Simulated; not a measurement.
# C2H4ClFSi: the cost of one run

All numbers below are computed with an electronic-structure code (RKS PBE-D4/STO-3G).

## Step 1: The structure to begin with

Bond lengths: F1–C2 1.385 Å, C2–Cl3 1.743 Å, C2–C4 1.409 Å, C4–Si5 1.773 Å, C4–H6 1.084 Å, Si5–H7 1.506 Å, Si5–H8 1.484 Å, Si5–H9 1.419 Å. Angles: F1–C2–Cl3 120.2°, F1–C2–C4 117.8°, Cl3–C2–C4 122.0°, C2–C4–Si5 124.3°, C2–C4–H6 115.8°, Si5–C4–H6 119.8°, C4–Si5–H7 107.5°, C4–Si5–H8 111.0°, C4–Si5–H9 111.8°, H7–Si5–H8 105.9°, H7–Si5–H9 109.6°, H8–Si5–H9 110.9°.

Structure file:

```xyz
9

F    -1.5126   -1.4416    0.1891
C    -1.4314   -0.0858    0.4599
Cl   -2.8061    0.7621    1.1162
C    -0.2009    0.5591    0.2228
Si    1.2185   -0.2277   -0.4915
H    -0.1709    1.6178    0.4533
H     2.3126    0.8042   -0.5780
H     1.7372   -1.2967    0.3982
H     0.9421   -0.7376   -1.7871
```

## Step 2: Preparing the start

Contents of input.yaml:

```yaml
crystal:
  periodic: [false, false, false]
  atoms:
    - { symbol: F, position_ang: [-1.5126, -1.4416, 0.1891] }
    - { symbol: C, position_ang: [-1.4314, -0.0858, 0.4599] }
    - { symbol: Cl, position_ang: [-2.8061, 0.7621, 1.1162] }
    - { symbol: C, position_ang: [-0.2009, 0.5591, 0.2228] }
    - { symbol: Si, position_ang: [1.2185, -0.2277, -0.4915] }
    - { symbol: H, position_ang: [-0.1709, 1.6178, 0.4533] }
    - { symbol: H, position_ang: [2.3126, 0.8042, -0.578] }
    - { symbol: H, position_ang: [1.7372, -1.2967, 0.3982] }
    - { symbol: H, position_ang: [0.9421, -0.7376, -1.7871] }
basis:
  gaussian: { orbitals: STO-3G }
hamiltonian:
  xc: pbe
  dispersion: d4
relax:
  f_tol: 0.02
  max_steps: 40
scf:
  lower_state_search: "off"
```

Launch:

```bash
> dft run input.yaml --threads 1 --pin off --max-ram 2048MiB --backend cpu --events-out ev --progress --plain --runs-dir out
```

**Question.** How long does this run take on 1 thread of Intel Xeon 6975P-C (Granite Rapids), shared host, and how much memory does it need?

About 22 s, with a peak of 0.15 GiB.
